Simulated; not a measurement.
# Rhenium, beta-Sn type under LDA: ground state and equation of state, part 3 of 3

The plan for rhenium in the beta-Sn type structure: relax it, solve it on a dense k-mesh, switch on spin-orbit coupling, then scale the cell to 7 volumes from 88 to 112 % of the relaxed one and try a fit of the equation of state. The k-meshes are 13×13×9 for the relaxation; 24×24×12 for the dense run; 15×15×7 for spin-orbit coupling; 17×17×8 for the volumes.

DFT, LDA (PW92), plane waves (420 eV) with PAW, scalar-relativistic.

## 9. Volume × 1.04

Input file input.yaml:

```yaml
crystal:
  lattice:
    - [-1.8651105988, 1.532173584, 1.3674026366]
    - [1.532173584, -1.8651105988, 1.3674026366]
    - [3.4498492204, 3.4498492204, -1.9771773889]
  atoms:
    - { symbol: Re, position: [0.9582650556, 0.0417349444, 0.0] }
    - { symbol: Re, position: [0.7917349444, 0.2082650556, 0.5] }
hamiltonian:
  xc: lda
  pseudopotentials:
    kind: paw
    paw:
      Re: "pseudopotentials/Re.paw"
basis:
  ecutwfc: 420
  fft_grid_basis: typed
kpoints:
  mp_grid: { grid: [17, 17, 8], shift: [0, 0, 0] }
magnetization:
  spin_polarized: false
scf:
  occupations: { method: fermi_dirac, width: 0.1 }
  lower_state_search: "off"
output:
  stress: true
```

Standard output (excerpt; [...] marks lines left out):

```text
Warning: <dir> the record states the generating functional pbe (its physics header spells it `PBE`), which answers neither for hamiltonian.xc's functional nor for the lda family's — results may be inconsistent (PPs are generated against a specific XC)
Warning: RAYON_NUM_THREADS=2 ignored (pool sized by the plan → 2); use --threads N
[...]
Pseudopotentials: kind: paw
Pseudopotential: Re, paw, valence charge 15, recommended cutoff 420 eV (normal), <dir>
Functional definition: SPW92
[...]
Crystal: 2 atoms, lattice volume = 29.816 Å³
Basis set: ecut = 420 eV, 579 PW (Γ)
[...]
SCF iter   6: F=-21215.273172 eV  HF=-21215.273172 eV  |F-HF|=1.46e-11  |Δ(HF+E_count)|=   4.36e-9  Δρ=2.16e-6  dr2=4.18e-10  ethr=8.09e-11  ⟨swp⟩=2.0  Hψ=37789  notcnv=0
[...]
SCF converged after 6 iterations
Free energy (F): -21215.273172 eV
[...]
E sigma→0 (E₀):  -21215.245135 eV
Entropy (-TS):   -0.056075 eV (-28.038 meV/atom)
Fermi energy:    23.266055 eV
[...]
--- Stress (GPa, compression-positive) ---
      -14.445651      -0.165217      -0.006588
       -0.165217     -14.445651      -0.006588
       -0.006588      -0.006588     -14.510470
  P = ⅓ Tr σ = -14.4673 GPa (-144.673 kbar)
```

Wall time 3.5 s (2 threads of AMD EPYC 9R45 (Zen 5), shared host); peak memory 0.56 GiB.

## 10. Volume × 1.08

input.yaml: that of step 9 with these lines changed.

```diff
@@ -2,5 +2,5 @@
   lattice:
-    - [-1.8651105988, 1.532173584, 1.3674026366]
-    - [1.532173584, -1.8651105988, 1.3674026366]
-    - [3.4498492204, 3.4498492204, -1.9771773889]
+    - [-1.8887221002, 1.5515702455, 1.3847133685]
+    - [1.5515702455, -1.8887221002, 1.3847133685]
+    - [3.4935228342, 3.4935228342, -2.0022076079]
   atoms:
```

Standard output (excerpt; [...] marks lines left out):

```text
Warning: <dir> the record states the generating functional pbe (its physics header spells it `PBE`), which answers neither for hamiltonian.xc's functional nor for the lda family's — results may be inconsistent (PPs are generated against a specific XC)
Warning: RAYON_NUM_THREADS=2 ignored (pool sized by the plan → 2); use --threads N
[...]
[... 3 set-up lines as earlier in the session ...]
[...]
Crystal: 2 atoms, lattice volume = 30.963 Å³
Basis set: ecut = 420 eV, 603 PW (Γ)
[...]
SCF iter   6: F=-21215.126227 eV  HF=-21215.126227 eV  |F-HF|=6.18e-11  |Δ(HF+E_count)|=   6.23e-9  Δρ=2.66e-6  dr2=5.69e-10  ethr=7.36e-11  ⟨swp⟩=2.0  Hψ=37360  notcnv=0
[...]
SCF converged after 6 iterations
Free energy (F): -21215.126227 eV
[...]
E sigma→0 (E₀):  -21215.096914 eV
Entropy (-TS):   -0.058625 eV (-29.312 meV/atom)
Fermi energy:    22.242800 eV
[...]
--- Stress (GPa, compression-positive) ---
      -26.170683      -0.232245      -0.023421
       -0.232245     -26.170683      -0.023421
       -0.023421      -0.023421     -26.145006
  P = ⅓ Tr σ = -26.1621 GPa (-261.621 kbar)
```

Run time: 3.5 s. Hardware: 2 threads of AMD EPYC 9R45 (Zen 5), shared host; peak memory 0.57 GiB.

## 11. Volume × 1.12

input.yaml: that of step 10 with these lines changed.

```diff
@@ -2,5 +2,5 @@
   lattice:
-    - [-1.8887221002, 1.5515702455, 1.3847133685]
-    - [1.5515702455, -1.8887221002, 1.3847133685]
-    - [3.4935228342, 3.4935228342, -2.0022076079]
+    - [-1.9117575668, 1.5704936988, 1.4016017813]
+    - [1.5704936988, -1.9117575668, 1.4016017813]
+    - [3.5361309705, 3.5361309705, -2.0266271806]
   atoms:
```

Standard output (excerpt; [...] marks lines left out):

```text
Warning: <dir> the record states the generating functional pbe (its physics header spells it `PBE`), which answers neither for hamiltonian.xc's functional nor for the lda family's — results may be inconsistent (PPs are generated against a specific XC)
Warning: RAYON_NUM_THREADS=2 ignored (pool sized by the plan → 2); use --threads N
[...]
[... 3 set-up lines as earlier in the session ...]
[...]
Crystal: 2 atoms, lattice volume = 32.109 Å³
Basis set: ecut = 420 eV, 615 PW (Γ)
[...]
SCF iter   6: F=-21214.904211 eV  HF=-21214.904211 eV  |F-HF|=1.56e-10  |Δ(HF+E_count)|=   7.90e-9  Δρ=3.21e-6  dr2=8.80e-10  ethr=8.63e-11  ⟨swp⟩=2.0  Hψ=37706  notcnv=0
[...]
SCF converged after 6 iterations
Free energy (F): -21214.904211 eV
[...]
E sigma→0 (E₀):  -21214.873585 eV
Entropy (-TS):   -0.061252 eV (-30.626 meV/atom)
Fermi energy:    21.290221 eV
[...]
--- Stress (GPa, compression-positive) ---
      -35.562245      -0.303982      -0.042123
       -0.303982     -35.562245      -0.042123
       -0.042123      -0.042123     -35.443724
  P = ⅓ Tr σ = -35.5227 GPa (-355.227 kbar)
```

Wall time 3.6 s (2 threads of AMD EPYC 9R45 (Zen 5), shared host); peak memory 0.57 GiB.

## 12. The equation of state

All volumes keep the relaxed shape and fractional coordinates.

```csv
V (Å³/atom),E − E₀ (meV/atom),P from the stress (GPa),P from the fit (GPa)
12.614,325.8,68.23,68.19
13.188,133.6,40.50,40.30
13.761,30.7,18.13,17.93
14.335,-0.1,0.08,-0.08
14.908,27.2,-14.47,-14.61
15.481,101.3,-26.16,-26.34
16.055,213.0,-35.52,-35.81
```

Fit (Birch-Murnaghan, third order): V₀ = 14.332 Å³/atom, B₀ = 404 GPa, B₀′ = 4.4, largest residual 0.10 meV/atom.

The fit is made to E(σ → 0), while the stress belongs to the free energy F; that is one source of the offset between the two pressures.

## 13. Summary of results

The summary covers parts 1 to 3.

```
                      quantity                                   value
space group (spins left aside)                      P6_3/mmc (No. 194)
             conventional cell  a = 2.738 Å, c = 4.415 Å (c/a = 1.612)
                        volume                          14.335 Å³/atom
             shortest distance                                 2.715 Å
               gap on the mesh            none (levels filled in part)
                   V₀, B₀, B₀′            14.332 Å³/atom, 404 GPa, 4.4
```

In words: From the guessed start the volume shrank by 7.2 % in 27 steps. What began as beta-Sn type has relaxed into hcp. What follows belongs to that structure, not to the type named at the start. The mesh has less symmetry than the lattice, which may have let the distortion in. Levels at the Fermi energy are filled in part, as in a metal. Totals with and without spin-orbit coupling (-25.9 eV/atom apart) can't be read as binding, since the two-component data shift the zero of energy. The fitted modulus is 404 GPa, among the stiffest elements; letting shape and positions relax at each volume could only lower it.
